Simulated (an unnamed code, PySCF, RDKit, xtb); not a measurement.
# TiN2H4Br2: ranking a sample of isomers

Which of a sample of isomers of TiN2H4Br2 is the most stable in the gas at 298.15 K, and what are its properties? The sample is small against all isomers, and the most stable one of this formula need not be in it. One structure proposed beforehand is put among the starts (marked given), to see whether the search confirms or beats it.

Plan: many cheap relaxations first (GFN2-xTB), then density-functional screening, relaxation at PBE0-D4/def2-SVP, vibrations (at GFN2-xTB) and a final energy. The numbers are computed, not measured.

1 further run of the same task is left out (set aside as unsound or not needed).

## (1) Candidates

Isomers were drawn by moving bonds and hydrogen atoms under normal valences; this is a sample, not all of them. O–O, O–halogen and N–halogen bonds and N–N–N chains are not drawn. That gives 1 candidate.

```
label                      SMILES     spin
 c736  [NH2][Ti]([NH2])([Br])[Br]  singlet
```

Candidates are built by distance geometry, with a force field where one applies, in up to four conformers (letters a to d). 6 more come from a given structure, shaken or with two atoms exchanged.

## (2) Search with GFN2-xTB

All 8 starts are relaxed the same way. One of them, c118 (given structure shaken), in full:

Contents of start.xyz:

```xyz
9
c118
Br    -0.260854    -2.644566    -1.364062
Br     2.639008     0.062207    -0.444524
N     -1.463220     1.608850    -1.258519
N      0.128151    -0.380145     1.330988
Ti     0.206654    -0.454818    -0.152348
H     -1.701398     2.011841    -0.720681
H     -1.326615     1.252712    -2.112498
H     -0.084801    -0.067419     1.922006
H      0.432533    -1.313382     2.196174
```

On the command line:

```
xtb start.xyz --gfn 2 --opt
```

Log (excerpt; [...] marks lines left out):

```text
* xtb version 6.7.1
[...]
          :  # basis functions                  42          :
[...]
          :  # electrons                        32          :
[...]
          :  Hamiltonian                  GFN2-xTB          :
[...]
          :  net charge                          0          :
          :  unpaired electrons                  0          :
[...]
   *** convergence criteria satisfied after 40 iterations ***
[...]
   *** GEOMETRY OPTIMIZATION CONVERGED AFTER 71 ITERATIONS ***
[...]
   *** convergence criteria satisfied after 3 iterations ***
[...]
         ::                     SUMMARY                     ::
         :::::::::::::::::::::::::::::::::::::::::::::::::::::
         :: total energy             -17.803169726168 Eh    ::
         :: gradient norm              0.000557641192 Eh/a0 ::
         :: HOMO-LUMO gap              2.503174859369 eV    ::
         ::.................................................::
         :: SCC energy               -17.919335144506 Eh    ::
         :: -> isotropic ES            0.065807647980 Eh    ::
         :: -> anisotropic ES         -0.003207471802 Eh    ::
         :: -> anisotropic XC         -0.011608328070 Eh    ::
         :: -> dispersion             -0.006735802676 Eh    ::
         :: repulsion energy           0.116165418338 Eh    ::
         :: add. restraining           0.000000000000 Eh    ::
         :: total charge              -0.000000000000 e     ::
         :::::::::::::::::::::::::::::::::::::::::::::::::::::
[...]
        16        2.0000           -0.4069364             -11.0733 (HOMO)
        17                         -0.3149464              -8.5701 (LUMO)
[...]
     #   Z          covCN         q      C6AA      α(0)
     1  35 Br       0.788    -0.273   192.262    22.355
     2  35 Br       0.788    -0.273   192.270    22.356
     3   7 N        2.494    -0.497    33.292     8.569
     4   7 N        2.494    -0.497    33.281     8.567
     5  22 Ti       3.134     0.846   105.029    25.026
     6   1 H        0.861     0.170     1.274     1.768
     7   1 H        0.868     0.177     1.227     1.735
     8   1 H        0.863     0.174     1.251     1.752
     9   1 H        0.863     0.173     1.255     1.755
[...]
     #   Z sym  total        # sym  WBO       # sym  WBO       # sym  WBO
 ---------------------------------------------------------------------------
     1  35 Br   1.225 --     5 Ti   1.081
     2  35 Br   1.222 --     5 Ti   1.078
     3   7 N    3.103 --     5 Ti   1.165     6 H    0.912     7 H    0.893
     4   7 N    3.099 --     5 Ti   1.154     9 H    0.903     8 H    0.903
     5  22 Ti   4.735 --     3 N    1.165     4 N    1.154     1 Br   1.081
                             2 Br   1.078
     6   1 H    0.971 --     3 N    0.912
     7   1 H    0.968 --     3 N    0.893
     8   1 H    0.970 --     4 N    0.903
     9   1 H    0.970 --     4 N    0.903
 ---------------------------------------------------------------------------
[...]
molecular dipole:
                 x           y           z       tot (Debye)
 q only:       -0.897       0.706       0.712
   full:       -1.911       1.496       1.570       7.347
molecular quadrupole (traceless):
[...]
          | TOTAL ENERGY              -17.803169726168 Eh   |
          | GRADIENT NORM               0.000557641192 Eh/α |
          | HOMO-LUMO GAP               2.503174859369 eV   |
           -------------------------------------------------
[...]
```

## (3) The minima found

8 of the 8 relaxations converged; 3 ended on a minimum already found. 5 distinct structures remain:

```
label    start                SMILES after     spin  energy (kcal/mol)
 c931  altered  [NH2][Ti]([NH2])([Br])[Br]  singlet                0.0
c736a    given  [NH2][Ti]([NH2])([Br])[Br]  singlet                0.5
 c030  altered  [NH2][N][TiH2]([Br])[Br] ‡  singlet               29.2
 c818  altered  [NH2][N][TiH2]([Br])[Br] ‡  triplet               54.4
 c585  altered  [NH2][Ti]([NH2])([Br])[Br]  triplet               62.6
```

‡ marks the bonded skeleton alone, with all bonds drawn single: no Lewis structure was assigned that passes a check against the bond lengths.

GFN2-xTB has no spin polarisation, so it can't rank spin states and is rough for open shells.

## (4) Single points on the low minima

A choice of the minima (the low ones first, few conformers of a pattern, up to a cap) and the lowest that fell apart get a single point at r2SCAN-D4/def2-SVP on the tight-binding geometry, and one at HF/STO-3G for comparison. The lowest singlets are also tried as triplets at the same geometry (label ending in t). The first, c736a:

Contents of input.yaml:

```yaml
crystal:
  periodic: [false, false, false]
  atoms:
    - {symbol: Br, position_ang: [-0.033950, -2.260517, -1.416036]}
    - {symbol: Br, position_ang: [2.517484, 0.373154, -0.867534]}
    - {symbol: "N", position_ang: [-0.858635, 1.044993, -0.916905]}
    - {symbol: N, position_ang: [0.222292, -0.523264, 1.541859]}
    - {symbol: Ti, position_ang: [0.295603, -0.210315, -0.257886]}
    - {symbol: H, position_ang: [-1.326884, 1.822672, -0.451694]}
    - {symbol: H, position_ang: [-1.148725, 1.044513, -1.899782]}
    - {symbol: H, position_ang: [-0.068879, 0.088395, 2.304697]}
    - {symbol: H, position_ang: [0.490296, -1.426030, 1.946282]}
basis:
  gaussian: {orbitals: def2-SVP}
hamiltonian: {xc: {name: r2SCAN}, dispersion: d4}
scf: {lower_state_search: off}
output: {orbitals: {seedname: orbitals}}
```

On the command line:

```
dft run input.yaml --threads 2 --pin off --max-ram 6090MiB --events-out events.jsonl --progress --plain --runs-dir runs
```

Log:

```text
Warning: RAYON_NUM_THREADS=2 ignored (pool sized by the plan → 2); use --threads N
Functional definition: r2SCAN
  name "r2SCAN"
  parameter k0 = 0.174
  parameter k1 = 0.065
  parameter a1 = 4.9479
  exchange = r2scan_x(k0 = k0, k1 = k1, a1 = a1)
  correlation = r2scan_c
these checks for a lower state are left out or cut short: stability, starts, cluster_reference, orbital_swaps, neighbouring_geometries, increment
1646 factors; their error is unknown
mean field evaluation 1: about -166219.5560 eV, gradient 8.4e1 eV
mean field evaluation 2: about -166030.6211 eV, gradient 3.0e2 eV
mean field evaluation 4: about -166205.5158 eV, gradient 1.2e2 eV
mean field evaluation 8: about -166234.0176 eV, gradient 2.3e-1 eV
mean field -166234.01779794 eV, -6108.9874766100 hartree, gradient 1.8e-6 eV, S^2 0.000000; 0 other end points of the search recorded, 0 dependent functions left out
reference -166234.01782319 eV, -6108.9874775381 hartree; 55, 55 occupied and 88, 88 virtual orbitals, 1646 factors
Total energy: -166234.08600983 eV, -6108.9899833509 hartree
Checks for a lower state left out: stability, starts, cluster_reference, orbital_swaps, neighbouring_geometries, increment
```

Wall time 2.5 s (2 threads of Intel Xeon Gold 6455B (Sapphire Rapids), shared host); peak memory 0.23 GiB.

Relative energies in kcal/mol, each column from its lowest structure that stays in one piece:

```
label                      SMILES     spin  GFN2-xTB  HF/STO-3G  r2SCAN-D4/def2-SVP
 c931  [NH2][Ti]([NH2])([Br])[Br]  singlet       0.0        0.0                 0.0
c736a  [NH2][Ti]([NH2])([Br])[Br]  singlet       0.5        1.6                 1.2
c931t  [NH2][Ti]([NH2])([Br])[Br]  triplet         –          –                78.5
 c030  [NH2][N][TiH2]([Br])[Br] ‡  singlet      29.2      153.1               130.9
 c818  [NH2][N][TiH2]([Br])[Br] ‡  triplet      54.4      160.9               151.9
```

‡ marks the bonded skeleton alone, with all bonds drawn single: no Lewis structure was assigned that passes a check against the bond lengths.

## (5) Third filter: density-functional geometries

3 candidates are relaxed at PBE0-D4/def2-SVP (chosen among the lowest in one piece, with other spins of them). The first, c736a:

Contents of input.yaml:

```yaml
crystal:
  periodic: [false, false, false]
  atoms:
    - {symbol: Br, position_ang: [-0.033950, -2.260517, -1.416036]}
    - {symbol: Br, position_ang: [2.517484, 0.373154, -0.867534]}
    - {symbol: N, position_ang: [-0.858635, 1.044993, -0.916905]}
    - {symbol: "N", position_ang: [0.222292, -0.523264, 1.541859]}
    - {symbol: Ti, position_ang: [0.295603, -0.210315, -0.257886]}
    - {symbol: H, position_ang: [-1.326884, 1.822672, -0.451694]}
    - {symbol: H, position_ang: [-1.148725, 1.044513, -1.899782]}
    - {symbol: H, position_ang: [-0.068879, 0.088395, 2.304697]}
    - {symbol: H, position_ang: [0.490296, -1.426030, 1.946282]}
basis:
  gaussian:
    orbitals: def2-SVP
relax:
  f_tol: 0.006
scf:
  lower_state_search: off
magnetization:
  spin_polarized: false
  initial_magnetization: 0
hamiltonian:
  xc: pbe0
  dispersion: d4
```

On the command line:

```
dft run input.yaml --threads 2 --pin off --max-ram 6090MiB --events-out events.jsonl --progress --plain --runs-dir runs
```

Log (excerpt; [...] marks lines left out):

```text
Warning: RAYON_NUM_THREADS=2 ignored (pool sized by the plan → 2); use --threads N
[...]
Functional definition: PBE0
  name "PBE0"
[...]
1597 factors; integrals over basis functions are off by at most 3.0e-4 eV
[...]
mean field -166211.11440066 eV, -6108.1457922846 hartree, gradient 5.7e-6 eV, S^2 0.000000; 0 other end points of the search recorded, 0 dependent functions left out
[...]
reference -166211.11445695 eV, -6108.1457943531 hartree; 55, 55 occupied and 88, 88 virtual orbitals, 1597 factors
relax step   1: F+E_penalty+E_count = -166211.36342073 eV  Δ(F+E_penalty+E_count) = +0.000e0 eV  max|allowed force component| = 5.924e-1 eV/Å  Δτ_max = 0.0000 Å  (18 SCF iters, accepted)
[...]
relax step   6: F+E_penalty+E_count = -166211.43325995 eV  Δ(F+E_penalty+E_count) = +1.242e-2 eV  max|allowed force component| = 8.600e-1 eV/Å  Δτ_max = 0.1583 Å  (23 SCF iters, rejected (line search))
[...]
Atom 0 at    -0.006824    -2.357960    -1.391969 Å, force     0.000025    -0.000041     0.000146 eV/Å
Atom 1 at     2.540399     0.616993    -0.824461 Å, force    -0.000483    -0.000159    -0.000187 eV/Å
Atom 2 at    -0.882415     0.923820    -0.869298 Å, force     0.000582    -0.000712     0.000154 eV/Å
Atom 3 at     0.197505    -0.445806     1.468725 Å, force     0.000859     0.000470    -0.003574 eV/Å
Atom 4 at     0.403406    -0.277306    -0.342660 Å, force    -0.001565     0.001703     0.002814 eV/Å
Atom 5 at    -1.563123     1.394887    -0.281015 Å, force     0.000862    -0.000549    -0.000649 eV/Å
Atom 6 at    -0.989476     1.200478    -1.844273 Å, force    -0.000301     0.000608    -0.000858 eV/Å
Atom 7 at     0.735906     0.080767     2.154058 Å, force     0.000076    -0.000531     0.001009 eV/Å
Atom 8 at    -0.346777    -1.182272     1.913894 Å, force    -0.000055    -0.000791     0.001146 eV/Å
Dipole moment:    -0.535857     0.361672     0.508623 e Å
Checks for a lower state left out: stability, starts, cluster_reference, orbital_swaps, neighbouring_geometries, increment
```

It took 67 s on 2 threads of Intel Xeon Gold 6455B (Sapphire Rapids), shared host; peak memory 0.47 GiB.

Energy change by step (eV): 0.0000, -0.0338, -0.0530, -0.0631, -0.0823, -0.0698, -0.1009, -0.1195, -0.1332, -0.1348, -0.1261, -0.1404, -0.1420, -0.1264, -0.1446, -0.1461, -0.1462, -0.1462, -0.1462, -0.1462.

After the run. Bond lengths: Br1–Ti5 2.366 Å, Br2–Ti5 2.366 Å, N3–Ti5 1.837 Å, N4–Ti5 1.831 Å, N3–H6 1.016 Å, N3–H7 1.019 Å, N4–H8 1.018 Å, N4–H9 1.018 Å. Some angles: Br1–Ti5–Br2 113.5°, Br1–Ti5–N3 109.1°, Br1–Ti5–N4 109.8°, Br2–Ti5–N3 109.1°, Br2–Ti5–N4 109.7°, N3–Ti5–N4 105.4°, Ti5–N3–H6 127.3°, Ti5–N3–H7 121.7°, Ti5–N4–H8 124.0°, Ti5–N4–H9 124.0°.

## (6) Ranking at PBE0-D4/def2-SVP

```
label     spin  r2SCAN-D4/def2-SVP (kcal/mol)  PBE0-D4/def2-SVP, relaxed (kcal/mol)     time                   note
c736a  singlet                            1.2                                   0.0     67 s                       
 c931  singlet                            0.0                                   0.0     24 s  same minimum as c736a
c931t  triplet                           78.5                                  49.7  3.9 min
```

c736a: Bond lengths: Br1–Ti5 2.366 Å, Br2–Ti5 2.366 Å, N3–Ti5 1.837 Å, N4–Ti5 1.831 Å, N3–H6 1.016 Å, N3–H7 1.019 Å, N4–H8 1.018 Å, N4–H9 1.018 Å. Some angles: Br1–Ti5–Br2 113.5°, Br1–Ti5–N3 109.1°, Br1–Ti5–N4 109.8°, Br2–Ti5–N3 109.1°, Br2–Ti5–N4 109.7°, N3–Ti5–N4 105.4°, Ti5–N3–H6 127.3°, Ti5–N3–H7 121.7°, Ti5–N4–H8 124.0°, Ti5–N4–H9 124.0°.

c931: Bond lengths: Br1–Ti5 2.366 Å, Br2–Ti5 2.366 Å, N3–Ti5 1.831 Å, N4–Ti5 1.836 Å, N3–H6 1.018 Å, N3–H7 1.018 Å, N4–H8 1.015 Å, N4–H9 1.019 Å. Some angles: Br1–Ti5–Br2 113.5°, Br1–Ti5–N3 109.7°, Br1–Ti5–N4 109.1°, Br2–Ti5–N3 109.7°, Br2–Ti5–N4 109.1°, N3–Ti5–N4 105.4°, Ti5–N3–H6 124.0°, Ti5–N3–H7 124.0°, Ti5–N4–H8 127.3°, Ti5–N4–H9 121.7°.

c931t: Bond lengths: Br1–Ti5 2.475 Å, Br2–Ti5 2.402 Å, N3–Ti5 1.863 Å, N4–Ti5 2.112 Å, N3–H6 1.019 Å, N3–H7 1.018 Å, N4–H8 1.023 Å, N4–H9 1.024 Å. Some angles: Br1–Ti5–Br2 117.5°, Br1–Ti5–N3 119.5°, Br1–Ti5–N4 73.4°, Br2–Ti5–N3 118.3°, Br2–Ti5–N4 108.5°, N3–Ti5–N4 108.4°, Ti5–N3–H6 123.8°, Ti5–N3–H7 126.7°, Ti5–N4–H8 125.1°, Ti5–N4–H9 122.7°.

## (7) Harmonic analysis of the finalists

The lowest few in one piece go on as finalists. In this search the thermal terms come from GFN2-xTB at its own nearest minimum. The first, c736a:

Contents of start.xyz:

```xyz
9
c736a
Br    -0.006824    -2.357960    -1.391969
Br     2.540399     0.616993    -0.824461
N     -0.882415     0.923820    -0.869298
N      0.197505    -0.445806     1.468725
Ti     0.403406    -0.277306    -0.342660
H     -1.563123     1.394887    -0.281015
H     -0.989476     1.200478    -1.844273
H      0.735906     0.080767     2.154058
H     -0.346777    -1.182272     1.913894
```

On the command line:

```
xtb start.xyz --gfn 2 --ohess tight
```

Log (excerpt; [...] marks lines left out):

```text
* xtb version 6.7.1
[...]
          :  # basis functions                  42          :
[...]
          :  # electrons                        32          :
[...]
          :  Hamiltonian                  GFN2-xTB          :
[...]
          :  net charge                          0          :
          :  unpaired electrons                  0          :
[...]
   *** convergence criteria satisfied after 17 iterations ***
[...]
   *** GEOMETRY OPTIMIZATION CONVERGED AFTER 12 ITERATIONS ***
[...]
   *** convergence criteria satisfied after 3 iterations ***
[...]
         ::                     SUMMARY                     ::
         :::::::::::::::::::::::::::::::::::::::::::::::::::::
         :: total energy             -17.803195659695 Eh    ::
         :: gradient norm              0.000091563633 Eh/a0 ::
         :: HOMO-LUMO gap              2.550564566842 eV    ::
         ::.................................................::
         :: SCC energy               -17.919570354341 Eh    ::
         :: -> isotropic ES            0.065747799527 Eh    ::
         :: -> anisotropic ES         -0.003211419156 Eh    ::
         :: -> anisotropic XC         -0.011610310742 Eh    ::
         :: -> dispersion             -0.006737048244 Eh    ::
         :: repulsion energy           0.116374694646 Eh    ::
         :: add. restraining           0.000000000000 Eh    ::
         :: total charge               0.000000000000 e     ::
         :::::::::::::::::::::::::::::::::::::::::::::::::::::
[...]
        16        2.0000           -0.4075942             -11.0912 (HOMO)
        17                         -0.3138626              -8.5406 (LUMO)
[...]
molecular dipole:
                 x           y           z       tot (Debye)
 q only:       -0.902       0.624       0.776
   full:       -1.922       1.320       1.709       7.347
molecular quadrupole (traceless):
[...]
          | TOTAL ENERGY              -17.803195659748 Eh   |
          | TOTAL ENTHALPY            -17.745313387324 Eh   |
          | TOTAL FREE ENERGY         -17.794143123108 Eh   |
          | GRADIENT NORM               0.000091723078 Eh/α |
[...]
```

## (8) Thermal terms of the finalists

As xtb prints them, at 298.15 K, with its own treatment of low modes:

```
label                      SMILES     spin  lowest mode (cm⁻¹)  zero-point (kcal/mol)  G − E (kcal/mol)
c736a  [NH2][Ti]([NH2])([Br])[Br]  singlet                  61                   29.4               5.7
c931t  [NH2][Ti]([NH2])([Br])[Br]  triplet                  25                   28.7               4.9
```

## (9) Last filter: a higher level

Each finalist gets a single point at CCSD(T)/def2-SVP + MP2/def2-TZVPP - MP2/def2-SVP.

c736a, CCSD(T)/def2-SVP:

Contents of input.yaml:

```yaml
crystal:
  periodic: [false, false, false]
  atoms:
    - {symbol: Br, position_ang: [-0.006824, -2.357960, -1.391969]}
    - {symbol: Br, position_ang: [2.540399, 0.616993, -0.824461]}
    - {symbol: N, position_ang: [-0.882415, 0.923820, -0.869298]}
    - {symbol: N, position_ang: [0.197505, -0.445806, 1.468725]}
    - {symbol: Ti, position_ang: [0.403406, -0.277306, -0.342660]}
    - {symbol: H, position_ang: [-1.563123, 1.394887, -0.281015]}
    - {symbol: H, position_ang: [-0.989476, 1.200478, -1.844273]}
    - {symbol: H, position_ang: [0.735906, 0.080767, 2.154058]}
    - {symbol: H, position_ang: [-0.346777, -1.182272, 1.913894]}
basis:
  gaussian:
    orbitals: def2-SVP
correlation:
  method: ccsd_t
  frozen_orbitals: {H: 0, "N": 1, Ti: 5, Br: 9}
```

On the command line:

```
dft run input.yaml --threads 2 --pin off --max-ram 6090MiB --events-out events.jsonl --progress --plain --runs-dir runs
```

Log (excerpt; [...] marks lines left out):

```text
Warning: RAYON_NUM_THREADS=2 ignored (pool sized by the plan → 2); use --threads N
Functional definition: HF
  name "HF"
[...]
1457 factors; integrals over basis functions are off by at most 1.2e-3 eV
[...]
mean field -166093.26818006 eV, -6103.8150235566 hartree, gradient 1.3e-6 eV, S^2 0.000000; 0 other end points of the search recorded, 0 dependent functions left out
25 core orbitals not correlated: weight in the atoms' cores, before any rotation towards them, 1.000 or more for the frozen orbitals, at most 0.000 for the correlated occupied ones
reference -166093.26818006 eV, -6103.8150235566 hartree; 30, 30 occupied and 88, 88 virtual orbitals, 1457 factors
second order -30.83358203 eV of doubles, -0.00000000 eV of singles
cycle   1  -29.58695114 eV  change     1.2e0 eV  update   2.6e-1
[...]
cycle  14  -30.91294327 eV  change    4.2e-5 eV  update   1.5e-5
perturbative correction -1.35234478 eV, -0.0496977542 hartree
Total energy: -166125.53346812 eV, -6105.0007510223 hartree
```

Run time: 35 s. Hardware: 2 threads of Intel Xeon Gold 6455B (Sapphire Rapids), shared host; peak memory 1.2 GiB.

## (10) c736a at MP2/def2-TZVPP

input.yaml: that of step 9 with these lines changed.

```diff
@@ -5,4 +5,4 @@
     - {symbol: Br, position_ang: [2.540399, 0.616993, -0.824461]}
-    - {symbol: N, position_ang: [-0.882415, 0.923820, -0.869298]}
-    - {symbol: N, position_ang: [0.197505, -0.445806, 1.468725]}
+    - {symbol: "N", position_ang: [-0.882415, 0.923820, -0.869298]}
+    - {symbol: "N", position_ang: [0.197505, -0.445806, 1.468725]}
     - {symbol: Ti, position_ang: [0.403406, -0.277306, -0.342660]}
@@ -14,5 +14,5 @@
   gaussian:
-    orbitals: def2-SVP
+    orbitals: def2-TZVPP
 correlation:
-  method: ccsd_t
+  method: mp2
   frozen_orbitals: {H: 0, "N": 1, Ti: 5, Br: 9}
```

On the command line:

```
dft run input.yaml --threads 2 --pin off --max-ram 6090MiB --events-out events.jsonl --progress --plain --runs-dir runs
```

Log:

```text
Warning: RAYON_NUM_THREADS=2 ignored (pool sized by the plan → 2); use --threads N
Functional definition: HF
  name "HF"
  exchange = exact_x
  correlation = 0
1796 factors; integrals over basis functions are off by at most 9.1e-4 eV
mean field evaluation 1: about -166109.2607 eV, gradient 6.3e1 eV
mean field evaluation 2: about -166109.4293 eV, gradient 6.4e1 eV
mean field evaluation 4: about -166117.2696 eV, gradient 1.1e1 eV
mean field evaluation 8: about -166117.5767 eV, gradient 1.0e0 eV
mean field evaluation 16: about -166117.5818 eV, gradient 2.3e-6 eV
mean field -166117.58175742 eV, -6104.7085310441 hartree, gradient 2.2e-6 eV, S^2 0.000000; 2 other end points of the search recorded, 0 dependent functions left out
25 core orbitals not correlated: weight in the atoms' cores, before any rotation towards them, 1.000 or more for the frozen orbitals, at most 0.000 for the correlated occupied ones
reference -166117.58175742 eV, -6104.7085310441 hartree; 30, 30 occupied and 223, 223 virtual orbitals, 1796 factors
second order -38.90171130 eV of doubles, -0.00000000 eV of singles
Total energy: -166156.48346872 eV, -6106.1381425659 hartree
```

It took 12 s on 2 threads of Intel Xeon Gold 6455B (Sapphire Rapids), shared host; peak memory 0.99 GiB.

[end of part 1 of 2]
